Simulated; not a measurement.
# BiIN (element-swapped structure): how the settings move a single-point run

Question: which choices in the input matter for BiIN (element-swapped structure)?

Computed with an electronic-structure code (reference: DFT PBE, plane waves, PAW, scalar-relativistic, no spin polarisation, unless a step's input says otherwise).

### 1 Starting point

The structure is tetragonal, space group P4/nmm (No. 129). The conventional cell has a = 4.038 Å, b = 4.038 Å, c = 9.250 Å, α = 90.00°, β = 90.00°, γ = 90.00°. Bi (site symmetry 4mm) is surrounded by 4 N at 2.36 Å and 4 I at 3.40 Å. Around N (site symmetry -4m2) lie 4 Bi at 2.36 Å. Around I (site symmetry 4mm) lie 4 Bi at 3.40 Å.

Coordinates:

```cif
data_structure
_symmetry_space_group_name_H-M 'P4/nmm:1'
_symmetry_Int_Tables_number 129
_cell_length_a 4.0377
_cell_length_b 4.0377
_cell_length_c 9.2496
_cell_angle_alpha 90.000
_cell_angle_beta 90.000
_cell_angle_gamma 90.000
_cell_volume 150.79
loop_
_atom_site_label
_atom_site_type_symbol
_atom_site_symmetry_multiplicity
_atom_site_Wyckoff_symbol
_atom_site_fract_x
_atom_site_fract_y
_atom_site_fract_z
_atom_site_occupancy
Bi1 Bi 2 c 0.00000 0.50000 0.13200 1
N1 N 2 a 0.00000 0.00000 0.00000 1
I1 I 2 c 0.00000 0.50000 0.66800 1
```

### 2 Reference

Contents of input.yaml:

```yaml
crystal:
  lattice:
    - [4.037665, 0.0, 0.0]
    - [0.0, 4.037665, 0.0]
    - [0.0, 0.0, 9.249647]
  atoms:
    - { symbol: Bi, position: [0.0, 0.5, 0.132] }
    - { symbol: Bi, position: [0.5, 0.0, 0.868] }
    - { symbol: "N", position: [0.0, 0.0, 0.0] }
    - { symbol: "N", position: [0.5, 0.5, 0.0] }
    - { symbol: I, position: [0.0, 0.5, 0.668] }
    - { symbol: I, position: [0.5, 0.0, 0.332] }
  symmetry: { tolerance: 0.0003 }
kpoints:
  mp_grid: { grid: [5, 5, 2], shift: [0, 0, 0] }
magnetization:
  spin_polarized: false
scf:
  occupations: { method: fermi_dirac, width: 0.0893 }
hamiltonian:
  pseudopotentials: { kind: paw }
  xc: pbe
basis:
  ecutwfc: 420
output:
  forces: true
  stress: true
  eigenvalues: true
```

Command:

```sh
dft run input.yaml --threads 1 --pin off --max-ram 2560MiB --backend cpu --events-out ev --progress --plain --runs-dir out
```

Output (excerpt; [...] marks lines left out):

```text
Warning: RAYON_NUM_THREADS=1 ignored (pool sized by the plan → 1); use --threads N
[...]
Pseudopotentials: kind: paw
Pseudopotential: Bi, paw, valence charge 15, recommended cutoff 420 eV (normal), Bi.paw
Pseudopotential: N, paw, valence charge 5, recommended cutoff 420 eV (normal), N.paw
Pseudopotential: I, paw, valence charge 17, recommended cutoff 420 eV (normal), I.paw
Functional definition: PBE
[...]
Crystal: 6 atoms, lattice volume = 150.795 Å³
Basis set: ecut = 420 eV, 2975 PW (Γ), exchange–correlation on 54×54×128 points (8 copies of the dense FFT grid, shifted against one another)
Bands: 45, of which v1, the nominal top of the filled ones, is band 37 counted from 1 (36 counted from 0)
Symmetry: 16 space group operations
Space group: P4/nmm (ITA 129), of the structure as read, at distance tolerance 1.6e-3 Å
k-points: 12 of 50
[...]
SCF iter   1: F=—  HF=-40584.111909 eV  |F-HF|=—  |Δ(HF+E_count)|=         —  Δρ=5.14e-3  dr2=1.47e-1  ethr=1.77e-3  ⟨swp⟩=6.7  Hψ=2282  notcnv=0  defer=7
[...]
SCF iter   6: F=-40584.098470 eV  HF=-40584.098470 eV  |F-HF|=1.86e-8  |Δ(HF+E_count)|=   3.95e-7  Δρ=9.32e-6  dr2=9.49e-8  ethr=1.35e-10  ⟨swp⟩=11.8  Hψ=3029  notcnv=0
[...]
SCF converged after 6 iterations
Free energy (F): -40584.098470 eV
[...]
E sigma→0 (E₀):  -40584.015714 eV
Entropy (-TS):   -0.165512 eV (-27.585 meV/atom)
Fermi energy:    8.018810 eV
[...]
--- Forces (eV/Å), atoms counted from 1 ---
  atom   1  Bi     0.00000000     0.00000000    -0.56846004
  atom   2  Bi     0.00000000     0.00000000     0.56846004
  atom   3  N      0.00000000     0.00000000    -0.00000000
  atom   4  N      0.00000000     0.00000000    -0.00000000
  atom   5  I      0.00000000     0.00000000    -0.51828690
  atom   6  I      0.00000000     0.00000000     0.51828690
[...]
--- Stress (GPa, compression-positive) ---
        0.395377       0.000000       0.000000
        0.000000       0.395377       0.000000
        0.000000       0.000000       2.008058
  P = ⅓ Tr σ = 0.9329 GPa (9.329 kbar)
--- Band table (eV; the first three rows and the last of 12) ---
[...]
```

Run time: 4.4 s. Hardware: 1 thread of Arm Neoverse V2, shared host; peak memory 0.4 GiB.

### 3 Again, with symmetry.detect false, dr2_threshold 1.0e-05, accuracy low, tolerance left out

Changes to input.yaml since step 2:

```diff
@@ -12,3 +12,3 @@
     - { symbol: I, position: [0.5, 0.0, 0.332] }
-  symmetry: { tolerance: 0.0003 }
+  symmetry: { detect: false }
 kpoints:
@@ -19,2 +19,3 @@
   occupations: { method: fermi_dirac, width: 0.0893 }
+  convergence: { dr2_threshold: 1.0e-05 }
 hamiltonian:
@@ -28 +29,2 @@
   eigenvalues: true
+accuracy: low
```

Command:

```sh
dft run input.yaml --threads 1 --pin off --max-ram 2560MiB --backend cpu --events-out ev --progress --plain --runs-dir out
```

Output (excerpt; [...] marks lines left out):

```text
Warning: scf.convergence.dr2_threshold = 1e-5 eV is looser than this run's default, which is 1e-7 eV or tighter. The error in the forces grows as the threshold's square root, so leave the key out unless less accurate forces are enough
Warning: output.stress: scf.convergence.dr2_threshold = 1e-5 eV is looser than the 6e-10 eV advised for a printed stress (1e-10 eV for each atom of the cell: 6). What an SCF threshold leaves in a stress goes as its square root, and in the free energy as the threshold itself, and one [...]
Warning: RAYON_NUM_THREADS=1 ignored (pool sized by the plan → 1); use --threads N
[...]
[... 5 set-up lines as earlier in the session ...]
[...]
Crystal: 6 atoms, lattice volume = 150.795 Å³
Basis set: ecut = 420 eV, 2975 PW (Γ), exchange–correlation on 54×54×128 points (8 copies of the dense FFT grid, shifted against one another)
Bands: 45, of which v1, the nominal top of the filled ones, is band 37 counted from 1 (36 counted from 0)
Symmetry: 1 space group operations
k-points: 26 of 50 (time reversal used)
[...]
SCF iter   1: F=—  HF=-40584.112086 eV  |F-HF|=—  |Δ(HF+E_count)|=         —  Δρ=5.14e-3  dr2=1.47e-1  ethr=1.77e-3  ⟨swp⟩=6.7  Hψ=4959  notcnv=0  defer=13
[...]
SCF iter   6: F=-40584.098470 eV  HF=-40584.098470 eV  |F-HF|=2.42e-8  |Δ(HF+E_count)|=   3.85e-7  Δρ=9.19e-6  dr2=9.35e-8  ethr=2.12e-9  ⟨swp⟩=9.1  Hψ=5607  notcnv=0
[...]
SCF converged after 6 iterations
Free energy (F): -40584.098470 eV
[...]
E sigma→0 (E₀):  -40584.015714 eV
Entropy (-TS):   -0.165513 eV (-27.585 meV/atom)
Fermi energy:    8.018807 eV
[...]
--- Forces (eV/Å), atoms counted from 1 ---
  atom   1  Bi    -0.00000105     0.00000130    -0.56840565
  atom   2  Bi     0.00000251    -0.00000205     0.56841201
  atom   3  N     -0.00000027    -0.00000000    -0.00000013
  atom   4  N      0.00000013    -0.00000020     0.00000071
  atom   5  I      0.00000027    -0.00000021    -0.51829315
  atom   6  I      0.00000017    -0.00000060     0.51829336
[...]
--- Stress (GPa, compression-positive) ---
        0.395455       0.000000       0.000001
        0.000000       0.395453      -0.000001
        0.000001      -0.000001       2.008177
  P = ⅓ Tr σ = 0.9330 GPa (9.330 kbar)
--- Band table (eV; the first three rows and the last of 26) ---
[...]
```

Run time: 14 s. Hardware: 1 thread of Arm Neoverse V2, shared host; peak memory 0.41 GiB.

The changed input (use of symmetry, convergence setting and accuracy level) leaves the energy the same to the digits printed. Cost: 14 s against 4.4 s.

### 4 Variant: chi_scale 0.1

Changes to input.yaml since step 2:

```diff
@@ -19,2 +19,3 @@
   occupations: { method: fermi_dirac, width: 0.0893 }
+  initial_density: { chi_scale: 0.1 }
 hamiltonian:
@@ -28 +29,5 @@
   eigenvalues: true
+  write_density: true
+  write_potential: true
+  elf: true
+  volumetric_format: npy
```

Command:

```sh
dft run input.yaml --threads 1 --pin off --max-ram 2560MiB --backend cpu --events-out ev --progress --plain --runs-dir out
```

Output (excerpt; [...] marks lines left out):

```text
Warning: RAYON_NUM_THREADS=1 ignored (pool sized by the plan → 1); use --threads N
[...]
[... 5 set-up lines as earlier in the session ...]
[...]
Crystal: 6 atoms, lattice volume = 150.795 Å³
Basis set: ecut = 420 eV, 2975 PW (Γ), exchange–correlation on 54×54×128 points (8 copies of the dense FFT grid, shifted against one another)
Bands: 45, of which v1, the nominal top of the filled ones, is band 37 counted from 1 (36 counted from 0)
[... 2 set-up lines as earlier in the session ...]
k-points: 12 of 50
[...]
SCF iter   9: F=-40584.098470 eV  HF=-40584.098470 eV  |F-HF|=1.23e-8  |Δ(HF+E_count)|=   7.98e-8  Δρ=4.01e-6  dr2=2.73e-8  ethr=1.35e-10  ⟨swp⟩=17.4  Hψ=4553  notcnv=0
[...]
SCF converged after 9 iterations
Free energy (F): -40584.098470 eV
[...]
E sigma→0 (E₀):  -40584.015714 eV
Entropy (-TS):   -0.165512 eV (-27.585 meV/atom)
Fermi energy:    8.018774 eV
[...]
--- Forces (eV/Å), atoms counted from 1 ---
  atom   1  Bi    -0.00000000     0.00000000    -0.56836579
  atom   2  Bi     0.00000000     0.00000000     0.56836579
  atom   3  N      0.00000000     0.00000000     0.00000000
  atom   4  N      0.00000000     0.00000000    -0.00000000
  atom   5  I      0.00000000     0.00000000    -0.51829959
  atom   6  I      0.00000000     0.00000000     0.51829959
[...]
--- Stress (GPa, compression-positive) ---
        0.395542       0.000000       0.000000
        0.000000       0.395542       0.000000
        0.000000       0.000000       2.008245
  P = ⅓ Tr σ = 0.9331 GPa (9.331 kbar)
--- Band table (eV; the first three rows and the last of 12) ---
[...]
```

It took 6.7 s on 1 thread of Arm Neoverse V2, shared host; peak memory 0.4 GiB.

Same state: the changed start leaves the energy within 0.5 meV/atom.

### 5 Again, with chi_scale 0.3, ecutrho_ratio 4

Changes to input.yaml since step 2:

```diff
@@ -19,2 +19,3 @@
   occupations: { method: fermi_dirac, width: 0.0893 }
+  initial_density: { chi_scale: 0.3 }
 hamiltonian:
@@ -24,2 +25,3 @@
   ecutwfc: 420
+  ecutrho_ratio: 4
 output:
@@ -28 +30,5 @@
   eigenvalues: true
+  write_density: true
+  write_potential: true
+  elf: true
+  volumetric_format: npy
```

Command:

```sh
dft run input.yaml --threads 1 --pin off --max-ram 2560MiB --backend cpu --events-out ev --progress --plain --runs-dir out
```

Output (excerpt; [...] marks lines left out):

```text
Warning: RAYON_NUM_THREADS=1 ignored (pool sized by the plan → 1); use --threads N
[...]
[... 5 set-up lines as earlier in the session ...]
[...]
Crystal: 6 atoms, lattice volume = 150.795 Å³
Basis set: ecut = 420 eV, 2975 PW (Γ), exchange–correlation on 54×54×128 points (8 copies of the dense FFT grid, shifted against one another)
Bands: 45, of which v1, the nominal top of the filled ones, is band 37 counted from 1 (36 counted from 0)
[... 2 set-up lines as earlier in the session ...]
k-points: 12 of 50
[...]
SCF iter  11: F=-40584.098470 eV  HF=-40584.098470 eV  |F-HF|=6.92e-9  |Δ(HF+E_count)|=   9.78e-9  Δρ=2.05e-6  dr2=1.01e-8  ethr=1.35e-10  ⟨swp⟩=17.7  Hψ=4615  notcnv=0
[...]
SCF converged after 11 iterations
Free energy (F): -40584.098470 eV
[...]
E sigma→0 (E₀):  -40584.015713 eV
Entropy (-TS):   -0.165514 eV (-27.586 meV/atom)
Fermi energy:    8.018786 eV
[...]
--- Forces (eV/Å), atoms counted from 1 ---
  atom   1  Bi     0.00000000     0.00000000    -0.56864152
  atom   2  Bi     0.00000000     0.00000000     0.56864152
  atom   3  N      0.00000000     0.00000000    -0.00000000
  atom   4  N      0.00000000     0.00000000    -0.00000000
  atom   5  I      0.00000000     0.00000000    -0.51829412
  atom   6  I      0.00000000     0.00000000     0.51829412
[...]
--- Stress (GPa, compression-positive) ---
        0.395375       0.000000       0.000000
        0.000000       0.395375       0.000000
        0.000000       0.000000       2.008014
  P = ⅓ Tr σ = 0.9329 GPa (9.329 kbar)
--- Band table (eV; the first three rows and the last of 12) ---
[...]
```

It took 7.7 s on 1 thread of Arm Neoverse V2, shared host; peak memory 0.4 GiB.

The changed start doesn't alter the result here (within 0.5 meV/atom).

### 6 Again, with symmetry.detect false, occupations.method cold, occupations.width 0.025, tolerance left out

Changes to input.yaml since step 2:

```diff
@@ -12,3 +12,3 @@
     - { symbol: I, position: [0.5, 0.0, 0.332] }
-  symmetry: { tolerance: 0.0003 }
+  symmetry: { detect: false }
 kpoints:
@@ -18,3 +18,3 @@
 scf:
-  occupations: { method: fermi_dirac, width: 0.0893 }
+  occupations: { method: cold, width: 0.025 }
 hamiltonian:
```

Command:

```sh
dft run input.yaml --threads 1 --pin off --max-ram 2560MiB --backend cpu --events-out ev --progress --plain --runs-dir out
```

Output (excerpt; [...] marks lines left out):

```text
Warning: RAYON_NUM_THREADS=1 ignored (pool sized by the plan → 1); use --threads N
[...]
[... 5 set-up lines as earlier in the session ...]
[...]
Crystal: 6 atoms, lattice volume = 150.795 Å³
Basis set: ecut = 420 eV, 2975 PW (Γ), exchange–correlation on 54×54×128 points (8 copies of the dense FFT grid, shifted against one another)
Bands: 45, of which v1, the nominal top of the filled ones, is band 37 counted from 1 (36 counted from 0)
[... 1 set-up line as earlier in the session ...]
k-points: 26 of 50 (time reversal used)
[...]
Free energy (F): -40584.013851 eV
[...]
E sigma→0 (E₀):  -40584.013533 eV
Entropy (-TS):   -0.000954 eV (-0.159 meV/atom)
Fermi energy:    7.948241 eV
Step filling:    the computed levels leave a gap of 0.0000 eV = 0.0 smearing widths at the electron count; against every level under it full and every level over it empty, smearing changes F+E_penalty+E_count by -0.632 meV and its σ→0 estimate by -0.314 meV
[...]
--- Forces (eV/Å), atoms counted from 1 ---
  atom   1  Bi     0.00000011     0.00000006    -0.49869488
  atom   2  Bi     0.00000006     0.00000037     0.49873624
  atom   3  N     -0.00000008     0.00000005    -0.00001439
  atom   4  N      0.00000002     0.00000000    -0.00001461
  atom   5  I     -0.00000005     0.00000009    -0.49676256
  atom   6  I     -0.00000000    -0.00000007     0.49685441
[...]
--- Stress (GPa, compression-positive) ---
        0.056323       0.000000       0.000000
        0.000000       0.056323      -0.000000
        0.000000      -0.000000       1.820305
  P = ⅓ Tr σ = 0.6443 GPa (6.443 kbar)
--- Band table (eV; the first three rows and the last of 26) ---
[...]
```

Run time: 19 s. Hardware: 1 thread of Arm Neoverse V2, shared host; peak memory 0.42 GiB.

Changing the use of symmetry and smearing moves the energy by +0.4 meV/atom (σ→0 values), and the largest force goes from 0.57 to 0.50 eV/Å. Cost: 13 SCF cycles against 6, 19 s against 4.4 s.

### 7 Side by side

```csv
run,ending,energy change,pressure (GPa),gap (eV),force (eV/Å),cycles,time
reference,converged,0,0.9,0.00,0.57,6,4.4 s
"1: symmetry.detect false, dr2_threshold 1.0e-05, accuracy low, tolerance left out",converged,0.0 meV/atom,0.9,0.00,0.57,6,14 s
2: chi_scale 0.1,converged,0.0 meV/atom,0.9,0.00,0.57,9,6.7 s
"3: chi_scale 0.3, ecutrho_ratio 4",converged,0.0 meV/atom,0.9,0.00,0.57,11,7.7 s
"4: symmetry.detect false, occupations.method cold, occupations.width 0.025, tolerance left out",converged,+0.4 meV/atom (σ→0),0.6,0.00,0.50,13,19 s
```

Times don't compare one to one where runs were asked for different outputs or read a saved state (see the inputs); cycles may leave out searches for a lower state.

Residual by cycle in the longest SCF loop of each run; runs are numbered as in the table. The quantity is the density residual dr2, in eV.

```csv
cycle,reference,run 1,run 2,run 3,run 4
1,0.147,0.147,40.2,124,0.2
2,0.0148,0.0149,2.33,5.74,0.0525
3,0.0045,0.00457,0.336,6.42,0.0151
4,3.9e-5,3.7e-5,0.04,0.216,0.00373
5,1.6e-6,1.6e-6,0.00999,0.0099,3.5e-4
6,9.5e-8,9.3e-8,3.0e-4,0.00852,0.00198
8,-,-,9.1e-7,2.0e-4,0.00141
9,-,-,2.7e-8,2.8e-6,5.8e-4
10,-,-,-,3.1e-7,8.2e-7
11,-,-,-,1.0e-8,5.5e-6
12,-,-,-,-,1.3e-6
13,-,-,-,-,4.2e-8
```

**Reading.** The pressure spans 0.6 to 0.9 GPa over the reference and the converged variants that are taken as comparable (the table has all).

Caveats on the reference run: its mesh is coarse for a cell with so small a gap or none; the structure is made up and not relaxed.
